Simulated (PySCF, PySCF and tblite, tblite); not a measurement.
# C₄H₂O₃: a path driven as a shift of bonds, and NMR exchange

Aim: the barrier and rate of a shift of bonds in C₄H₂O₃ (`O=C(O)c1cc1=O`), and what it does to NMR lines.

Programs: PySCF 2.14.0 with density-fitted response routines of our own, and tblite 0.8.0. All values are computed, except where a source is named. Atoms count from 0 throughout.

## 1. The starting structure

9 atoms, charge 0, multiplicity 1; geometry from: force field or distance geometry start.

Bonds of the start (Å): C1–C3 1.42, C1–O2 1.35, C3–C4 1.32, C3–C5 1.40, C4–C5 1.42, C4–H8 1.05, C5–O6 1.17, O0–C1 1.22, O2–H7 0.97.

## 2. GFN2-xTB relaxation, start minimum

What the job is given:

```
{"job": {"xc": "GFN2-xTB", "basis": "xTB", "kind": "relax"}, "charge": 0, "multiplicity": 1}
O      0.911600    -1.996700    -0.238100
C      0.823600    -0.781500    -0.117800
O      1.925700    -0.010000    -0.053900
C     -0.375400    -0.036200    -0.004200
C     -1.685700     0.107600     0.065400
C     -0.876200     1.265700     0.153700
O     -0.763400     2.426400     0.271100
H      2.680200    -0.617700    -0.139400
H     -2.626800    -0.351600     0.038100
```

Started as:

```sh
$ OMP_NUM_THREADS=1 python ens_run.py task.json out
```

One launch serves the whole session.

Output:

```text
step      E/eV     max force
  0    -589.66155    2.762
  1    -589.72675    2.720
  2    -589.80771    0.515
  3    -589.82777    0.472
  4    -589.84446    0.607
  5    -589.85256    0.507
  6    -589.85799    0.572
  7    -589.86318    0.328
  8    -589.86634    0.222
  9    -589.87069    0.265
 10    -589.87420    0.293
 11    -589.87717    0.205
 12    -589.87896    0.146
 13    -589.88054    0.190
 14    -589.88310    0.234
 15    -589.88748    0.242
 16    -589.89370    0.286
 17    -589.89924    0.204
 18    -589.90159    0.091
 19    -589.90214    0.058
 20    -589.90245    0.045
 21    -589.90267    0.042
 22    -589.90283    0.032
 23    -589.90291    0.033
 24    -589.90297    0.031
 25    -589.90302    0.029
 26    -589.90305    0.021
 27    -589.90307    0.010
 28    -589.90308    0.007
 29    -589.90308    0.009
 30    -589.90309    0.008
 31    -589.90309    0.004
 32    -589.90309    0.002
 33    -589.88839    1.051
 34    -589.89357    1.373
 35    -589.90607    0.359
 36    -589.90682    0.360
 37    -589.90866    0.096
 38    -589.90910    0.071
 39    -589.90942    0.062
 40    -589.90959    0.049
 41    -589.90973    0.032
 42    -589.90982    0.030
 43    -589.90990    0.027
 44    -589.91007    0.038
 45    -589.91039    0.057
 46    -589.91093    0.084
 47    -589.91165    0.106
 48    -589.91246    0.114
 49    -589.91340    0.118
 50    -589.91455    0.119
 51    -589.91610    0.195
 52    -589.91787    0.179
 53    -589.91734    0.607
 54    -589.92123    0.173
 55    -589.92300    0.150
 56    -589.91081    1.555
 57    -589.92709    0.118
 58    -589.92927    0.111
 59    -589.91871    1.513
 60    -589.93335    0.106
 61    -589.93600    0.135
 62    -589.92845    1.515
 63    -589.94182    0.169
 64    -589.94473    0.215
 65    -589.94552    1.060
 66    -589.95265    0.223
 67    -589.95546    0.195
 68    -589.96451    0.465
 69    -589.97046    0.160
 70    -589.97828    0.236
 71    -589.98435    0.176
 72    -589.98670    0.140
 73    -589.98795    0.138
 74    -589.98944    0.173
 75    -589.99023    0.174
 76    -589.99094    0.209
 77    -589.99212    0.171
 78    -589.99299    0.129
 79    -589.99362    0.079
 80    -589.99409    0.077
 81    -589.99457    0.058
 82    -589.99505    0.060
 83    -589.99548    0.087
 84    -589.99597    0.099
 85    -589.99657    0.086
 86    -589.99759    0.097
 87    -589.99813    0.064
 88    -589.99852    0.055
 89    -589.99878    0.056
 90    -589.99907    0.051
 91    -589.99937    0.068
 92    -589.99966    0.058
 93    -589.99986    0.050
 94    -590.00000    0.048
 95    -590.00009    0.038
 96    -590.00014    0.018
 97    -590.00015    0.029
 98    -590.00016    0.010
 99    -590.00016    0.008
100    -590.00017    0.006
101    -590.00017    0.004
102    -590.00017    0.005
103    -590.00018    0.005
104    -590.00018    0.004
105    -590.00018    0.003
```

The energy fell by 0.339 eV, and the atoms moved 0.72 Å (root mean square).

## 3. Relaxed scan, to the middle

What the job is given:

```
{"job": {"xc": "GFN2-xTB", "basis": "xTB", "coordinate": [["d", [7, 2], 1], ["d", [7, 0], -1]], "kind": "drive"}, "charge": 0, "multiplicity": 1}
O      0.991645    -1.366908    -1.301192
C      0.890520    -0.689238    -0.314393
O      1.860359    -0.523313     0.590192
C     -0.292680     0.097251     0.006769
C     -1.543410     0.135275     0.522134
C     -1.083116     1.325629    -0.085865
O     -1.161303     2.450878    -0.442215
H      2.653764    -1.017539     0.327085
H     -2.277377    -0.440825     1.038948
```

Output:

```text
point  coordinate     E/eV
  0     -1.246     -589.97625
  1     -1.110     -589.90459
  2     -0.974     -589.78647
  3     -0.837     -589.61965
  4     -0.697     -589.40641
  5     -0.551     -589.15002
  6     -0.389     -588.86799
  7     -0.205     -588.61554
  8     -0.000     -588.50795
```

The highest point is number 8, 33.9 kcal/mol above the first.

## 4. Relaxed scan, from the middle, back

What the job is given:

```
{"job": {"xc": "GFN2-xTB", "basis": "xTB", "coordinate": [["d", [7, 2], 1], ["d", [7, 0], -1]], "kind": "drive"}, "charge": 0, "multiplicity": 1}
O      1.286664    -1.275997    -1.056067
C      0.971087    -0.561531    -0.059248
O      1.929503    -0.489608     0.765747
C     -0.274728     0.127517     0.081652
C     -1.559019     0.128478     0.506720
C     -1.116122     1.317744    -0.112096
O     -1.207728     2.420736    -0.522806
H      2.354738    -1.261367    -0.245092
H     -2.297478    -0.465630     0.997154
```

Output:

```text
point  coordinate     E/eV
  0     -0.208     -588.61877
  1     -0.396     -588.87854
  2     -0.558     -589.16387
  3     -0.707     -589.42285
  4     -0.849     -589.63613
  5     -0.988     -589.80059
  6     -1.127     -589.91669
  7     -1.265     -589.98202
```

## 5. Relaxed scan, from the middle, on

job is that of step 4.

Output:

```text
point  coordinate     E/eV
  0      0.208     -588.61820
  1      0.395     -588.87767
  2      0.558     -589.16411
  3      0.707     -589.42218
  4      0.849     -589.63616
  5      0.988     -589.80052
  6      1.126     -589.91589
  7      1.265     -589.98208
```

## 6. Nudged elastic band, leg 1

What the job is given:

```
{"job": {"xc": "GFN2-xTB", "basis": "xTB", "kind": "neb"}, "charge": 0, "multiplicity": 1}
O      1.010832    -1.371082    -1.301031
C      0.907298    -0.690828    -0.316260
O      1.876483    -0.519250     0.587953
C     -0.278889     0.091714     0.003881
C     -1.529400     0.122946     0.520210
C     -1.076304     1.315691    -0.088457
O     -1.161103     2.440335    -0.445192
H      2.670921    -1.013068     0.327268
H     -2.259545    -0.457571     1.037431
```

Output:

```text
image   E - E0 / eV
  0       0.0000
  1       0.1000
  2       0.7165
  3       1.4924
  4       0.7023
  5       0.1012
  6       0.0000
```

The highest point is number 3, 34.4 kcal/mol above the first.

## 7. Saddle search, leg 1

What the job is given:

```
{"job": {"xc": "GFN2-xTB", "basis": "xTB", "kind": "saddle"}, "charge": 0, "multiplicity": 1}
O      1.291003    -1.269993    -1.095864
C      0.961072    -0.554605    -0.104187
O      1.911687    -0.472524     0.728990
C     -0.288371     0.129369     0.030652
C     -1.568137     0.131370     0.468151
C     -1.131799     1.319822    -0.155064
O     -1.224786     2.423853    -0.562978
H      2.350829    -1.245238    -0.275409
H     -2.301498    -0.462055     0.965709
```

Output:

```text
step      E/eV     max force
  0    -588.50781   0.0342
  1    -588.50810   0.0163
  2    -588.50810   0.0000
lowest wavenumbers (cm-1): -1767.8 59.8 137.8 142.4 454.2 456.6
```

Point group Cs; 1 imaginary mode, 1768i cm⁻¹, carried by H7. Steps downhill from it reached both ends.

## 8. DFT refinement, start: PBE0-D3(BJ)/def2-SVP

What the job is given:

```
{"job": {"xc": "PBE0", "basis": "def2-SVP", "kind": "refine"}, "charge": 0, "multiplicity": 1}
O      0.991645    -1.366908    -1.301192
C      0.890520    -0.689238    -0.314393
O      1.860359    -0.523313     0.590192
C     -0.292680     0.097251     0.006769
C     -1.543410     0.135275     0.522134
C     -1.083116     1.325629    -0.085865
O     -1.161303     2.450878    -0.442215
H      2.653764    -1.017539     0.327085
H     -2.277377    -0.440825     1.038948
```

Output:

```text
step      E/eV     max force
  0    -10300.28947   1.1833
  1    -10300.32600   0.3963
  2    -10300.33032   0.1193
  3    -10300.33083   0.1052
  4    -10300.33092   0.0223
  5    -10300.33110   0.0548
  6    -10300.33128   0.0978
  7    -10300.33143   0.0329
  8    -10300.33153   0.1281
  9    -10300.33164   0.0111
```

Run time: 47 s. Hardware: 1 thread of Intel Xeon 6975P-C, shared host; peak memory 0.54 GiB.

The energy fell by 0.042 eV, and the atoms moved 0.11 Å (root mean square).

**DFT refinement, saddle of leg 1: PBE0-D3(BJ)/def2-SVP**

What the job is given:

```
{"job": {"xc": "PBE0", "basis": "def2-SVP", "kind": "refine"}, "charge": 0, "multiplicity": 1}
O      1.290082    -1.250209    -1.103348
C      0.963026    -0.552099    -0.098444
O      1.912801    -0.492013     0.737302
C     -0.284572     0.133327     0.041313
C     -1.566316     0.133664     0.474042
C     -1.132715     1.318141    -0.158931
O     -1.229985     2.417597    -0.577688
H      2.349652    -1.247371    -0.281162
H     -2.301973    -0.461038     0.966918
```

Output:

```text
step      E/eV     max force
  0    -10298.76277   1.7363
  1    -10298.82057   0.7347
  2    -10298.83408   0.2608
  3    -10298.83535   0.1020
  4    -10298.83829   0.0293
  5    -10298.83832   0.0158
  6    -10298.83831   0.0273
  7    -10298.83831   0.0233
  8    -10298.83831   0.0114
```

It took 40 s on 1 thread of Intel Xeon 6975P-C, shared host; peak memory 0.54 GiB.

The energy fell by 0.076 eV, and the atoms moved 0.04 Å (root mean square).

## 9. Shieldings, start: PBE0/pcSseg-1 in water

What the job is given:

```
{"job": {"kind": "nmr", "xc": "PBE0", "basis": "pcSseg-1", "solvent": "water", "pop": false}, "charge": 0, "multiplicity": 1}
O      0.929424    -1.520549    -1.167361
C      0.896631    -0.711338    -0.282850
O      1.909802    -0.421642     0.527906
C     -0.287503     0.123366     0.005295
C     -1.551919     0.127807     0.465834
C     -1.054266     1.350662    -0.059032
O     -1.146985     2.504051    -0.352445
H      2.656071    -0.984797     0.265236
H     -2.312853    -0.496351     0.938882
```

Output:

```text
coarse grid: 8848 points
cycle   1  E = -378.4796894916  dE =  1.665e+00  |g| = 1.128e+00  |ddm| = 3.039e+00
cycle   2  E = -377.8113644316  dE =  6.683e-01  |g| = 2.191e+00  |ddm| = 3.048e+00
cycle   3  E = -378.7016580344  dE = -8.903e-01  |g| = 2.545e-01  |ddm| = 2.225e+00
cycle   4  E = -378.7125693683  dE = -1.091e-02  |g| = 1.016e-01  |ddm| = 2.257e-01
cycle   5  E = -378.7141998901  dE = -1.631e-03  |g| = 2.628e-02  |ddm| = 6.439e-02
cycle   6  E = -378.7143273790  dE = -1.275e-04  |g| = 1.086e-02  |ddm| = 2.497e-02
cycle   7  E = -378.7143478928  dE = -2.051e-05  |g| = 2.386e-03  |ddm| = 9.386e-03
cycle   8  E = -378.7143488972  dE = -1.004e-06  |g| = 6.731e-04  |ddm| = 2.600e-03
final grid: 89200 points
cycle   9  E = -378.7865835740  dE =  5.675e-07  |g| = 1.349e-02  |ddm| = 2.225e-02
cycle  10  E = -378.7865065690  dE =  7.701e-05  |g| = 2.457e-02  |ddm| = 2.978e-02
cycle  11  E = -378.7866156162  dE = -1.090e-04  |g| = 1.881e-03  |ddm| = 2.055e-02
cycle  12  E = -378.7866162377  dE = -6.214e-07  |g| = 1.989e-04  |ddm| = 1.292e-03
cycle  13  E = -378.7866162413  dE = -3.586e-09  |g| = 1.392e-04  |ddm| = 2.282e-04
cycle  14  E = -378.7866162446  dE = -3.348e-09  |g| = 3.419e-05  |ddm| = 1.281e-04
cycle  15  E = -378.7866162449  dE = -2.281e-10  |g| = 5.625e-06  |ddm| = 2.689e-05
converged SCF energy = -378.7866162449

GIAO shielding tensors (ppm)
atom      isotropic    diamagn.    paramagn.     s11        s22        s33       span
  0 O      -93.404     402.097    -495.501   -341.572   -205.820    267.181    608.753
  1 C       18.265     246.105    -227.840    -81.014     54.408     81.401    162.415
  2 O      115.916     392.231    -276.314    -52.346    174.498    225.597    277.944
  3 C       13.637     252.538    -238.901    -92.188    -41.912    175.013    267.201
  4 C       28.208     253.845    -225.637    -81.448    -19.395    185.467    266.914
  5 C       35.437     248.012    -212.575    -82.631     67.580    121.363    203.994
  6 O       48.479     398.028    -349.549   -152.075   -130.821    428.334    580.409
  7 H       23.836      28.321      -4.485     18.634     20.812     32.061     13.427
  8 H       22.378      29.363      -6.986     21.650     22.373     23.111      1.461
```

Wall time 7.6 s (1 thread of Intel Xeon 6975P-C, shared host); peak memory 0.65 GiB.

In short: HOMO -7.47 eV, LUMO -1.45 eV; dipole 4.73 D.

## 10. Shieldings, saddle of leg 1: PBE0/pcSseg-1 in water

What the job is given:

```
{"job": {"kind": "nmr", "xc": "PBE0", "basis": "pcSseg-1", "solvent": "water", "pop": false}, "charge": 0, "multiplicity": 1}
O      1.297650    -1.255456    -1.105063
C      0.984408    -0.552905    -0.104994
O      1.912919    -0.517439     0.748674
C     -0.271720     0.167630     0.024288
C     -1.541035     0.136695     0.468310
C     -1.123206     1.331510    -0.170406
O     -1.275931     2.439813    -0.579452
H      2.289712    -1.255585    -0.258301
H     -2.272797    -0.494263     0.976944
```

Output:

```text
coarse grid: 8848 points
cycle   1  E = -378.4207841753  dE =  1.757e+00  |g| = 1.124e+00  |ddm| = 3.096e+00
cycle   2  E = -377.8150288114  dE =  6.058e-01  |g| = 2.116e+00  |ddm| = 2.854e+00
cycle   3  E = -378.6449547233  dE = -8.299e-01  |g| = 2.231e-01  |ddm| = 2.105e+00
cycle   4  E = -378.6533974267  dE = -8.443e-03  |g| = 9.669e-02  |ddm| = 2.570e-01
cycle   5  E = -378.6549722813  dE = -1.575e-03  |g| = 2.013e-02  |ddm| = 8.101e-02
cycle   6  E = -378.6550526431  dE = -8.036e-05  |g| = 6.057e-03  |ddm| = 2.291e-02
cycle   7  E = -378.6550596884  dE = -7.045e-06  |g| = 2.009e-03  |ddm| = 6.537e-03
final grid: 89200 points
cycle   8  E = -378.7287635730  dE = -1.560e-06  |g| = 1.418e-02  |ddm| = 2.474e-02
cycle   9  E = -378.7286803435  dE =  8.323e-05  |g| = 2.552e-02  |ddm| = 3.004e-02
cycle  10  E = -378.7287989075  dE = -1.186e-04  |g| = 1.520e-03  |ddm| = 2.083e-02
cycle  11  E = -378.7287993198  dE = -4.123e-07  |g| = 2.097e-04  |ddm| = 1.349e-03
cycle  12  E = -378.7287993257  dE = -5.876e-09  |g| = 9.448e-05  |ddm| = 2.010e-04
cycle  13  E = -378.7287993276  dE = -1.912e-09  |g| = 2.501e-05  |ddm| = 1.105e-04
cycle  14  E = -378.7287993278  dE = -1.347e-10  |g| = 7.979e-06  |ddm| = 3.148e-05
converged SCF energy = -378.7287993278

GIAO shielding tensors (ppm)
atom      isotropic    diamagn.    paramagn.     s11        s22        s33       span
  0 O      -54.973     399.777    -454.750   -174.485     -7.658     17.224    191.709
  1 C        0.104     245.140    -245.036    -64.356    -37.439    102.106    166.462
  2 O      -54.894     399.773    -454.667   -174.224     -8.999     18.540    192.764
  3 C       14.245     248.626    -234.381    -91.116    -42.076    175.926    267.042
  4 C       27.794     252.710    -224.916    -77.265    -25.942    186.589    263.854
  5 C       35.662     248.060    -212.399    -82.359     70.334    119.009    201.368
  6 O       42.842     397.604    -354.761   -163.229   -131.262    423.017    586.246
  7 H       10.180      23.194     -13.014     -2.174     11.394     21.321     23.494
  8 H       22.152      28.973      -6.821     21.397     22.258     22.801      1.403
```

Run time: 6.8 s. Hardware: 1 thread of Intel Xeon 6975P-C, shared host; peak memory 0.65 GiB.

Key values: HOMO -7.74 eV, LUMO -1.46 eV; dipole 4.31 D.

## 11. Kinetics and line shapes

What the job is given:

```
{"job": {"smiles": "O=C(O)c1cc1=O", "charge": 0, "mult": 1, "motion": "shift", "what": "1,3-shift across a carboxyl group", "atoms": [7, 2, 0], "drives": [{"terms": [["d", [7, 2], 1], ["d", [7, 0], -1]], "neg": true, "n": 14}], "study": "path", "level": {"kind": "nmr", "xc": "PBE0", "basis": "pcSseg-1", "solvent": "water"}, "fields": [80, 90, 100], "first": 4, "seed": 717, "refine": {"xc": "PBE0", "basis": "def2-SVP"}, "kind": "path"}, "charge": 0, "multiplicity": 1}
O      0.991645    -1.366908    -1.301192
C      0.890520    -0.689238    -0.314393
O      1.860359    -0.523313     0.590192
C     -0.292680     0.097251     0.006769
C     -1.543410     0.135275     0.522134
C     -1.083116     1.325629    -0.085865
O     -1.161303     2.450878    -0.442215
H      2.653764    -1.017539     0.327085
H     -2.277377    -0.440825     1.038948
```

Output:

```text
stationary points (kcal/mol above the start)
  n  kind          group   xTB      DFT    lowest mode
  0  minimum      C1       0.00     0.00      50.0
  1  saddle       Cs      34.41    36.31   -1767.8
  2  minimum      C1      -0.00     0.00      49.8

GFN2-xTB energies: T/K, barrier G, reaction G (kcal/mol), k forward, k back (1/s)
 150.00    31.44     0.00    4.8e-34   4.81e-34
 200.00    31.46     0.00   1.74e-22   1.74e-22
 250.00    31.49     0.00   1.55e-15   1.55e-15
 298.15    31.52     0.00   4.85e-11   4.85e-11
 350.00    31.57    -0.00   1.41e-07   1.41e-07
 400.00    31.63    -0.00   4.35e-05   4.35e-05
 500.00    31.78    -0.00      0.135      0.134

PBE0-D3(BJ)/def2-SVP energies: T/K, barrier G, reaction G (kcal/mol), k forward, k back (1/s)
 150.00    31.47     0.00   4.36e-34   4.37e-34
 200.00    31.49     0.00   1.62e-22   1.62e-22
 250.00    31.52     0.00   1.46e-15   1.46e-15
 298.15    31.55     0.00   4.62e-11   4.62e-11
 350.00    31.60     0.00   1.35e-07   1.35e-07
 400.00    31.66    -0.00   4.19e-05   4.19e-05
 500.00    31.80    -0.00      0.131      0.131

PBE0/pcSseg-1 + D3(BJ), IEF-PCM water energies: T/K, barrier G, reaction G (kcal/mol), k forward, k back (1/s)
 150.00    33.35     0.00   8.02e-37   8.03e-37
 200.00    33.37     0.00   1.44e-24   1.44e-24
 250.00    33.39     0.00   3.34e-17   3.34e-17
 298.15    33.43     0.00   1.94e-12   1.94e-12
 350.00    33.48     0.00   9.07e-09   9.07e-09
 400.00    33.54    -0.00   3.95e-06   3.95e-06
 500.00    33.68    -0.00     0.0198     0.0198
```

Barriers by level (kcal/mol; entropies in cal/(mol K)). Zero-point and thermal terms come from xTB in every row. ΔG‡ leaves symmetry out; the rate counts one path; effective ΔG‡, where given, is the barrier that would give that rate by Eyring's equation alone:

| level | ΔE‡ | with zero-point | ΔH‡ | ΔS‡ | ΔG‡ (298 K) | ΔE of reaction | k at 298 K (1/s) | effective ΔG‡ |
| --- | --- | --- | --- | --- | --- | --- | --- | --- |
| GFN2-xTB | 34.41 | 31.42 | 31.25 | -0.9 | 31.52 | 0.00 | 4.9e-11 | 31.52 |
| PBE0-D3(BJ)/def2-SVP | 34.44 | 31.45 | 31.27 | -0.9 | 31.55 | 0.00 | 4.6e-11 | 31.55 |
| PBE0/pcSseg-1 + D3(BJ), IEF-PCM water | 36.31 | 33.32 | 33.15 | -0.9 | 33.43 | 0.00 | 1.9e-12 | 33.43 |

Sites that the driver pairs across this motion, and where their lines would merge (no couplings; faster rotations or exchange between molecules can average them sooner):

| nucleus | sites: shielding (ppm) | proton frequency (MHz) | spread (Hz) | coalescence (K) | lines at 298 K |
| --- | --- | --- | --- | --- | --- |
| ¹⁷O | O0: -93.4; O2: 115.9 | 80 | 2271 | 787 | 2 |
| ¹⁷O | O0: -93.4; O2: 115.9 | 90 | 2555 | 791 | 2 |
| ¹⁷O | O0: -93.4; O2: 115.9 | 100 | 2839 | 795 | 2 |

Lines of quadrupolar nuclei are broad, so their coalescence could hardly be seen.

## 12. Outcome

| quantity | value |
| --- | --- |
| barrier (PBE0/pcSseg-1 + D3(BJ), IEF-PCM water) | ΔE‡ 36.3, ΔG‡(298 K) 33.4 kcal/mol |
| barrier (GFN2-xTB) | ΔE‡ 34.4 kcal/mol |
| rate at 298 K | 1.9e-12 s⁻¹ |
| end of the path | the start, renumbered or mirrored |

**Reading.** DFT puts the top 36.3 kcal/mol above the start (xTB: 34.4); the rate from the DFT barrier is 1.9e-12 s⁻¹ at 298 K. An error of 1.4 kcal/mol changes that rate tenfold. The moving atom is hydrogen and the barrier is narrow, so tunnelling, which is left out, should speed the exchange.
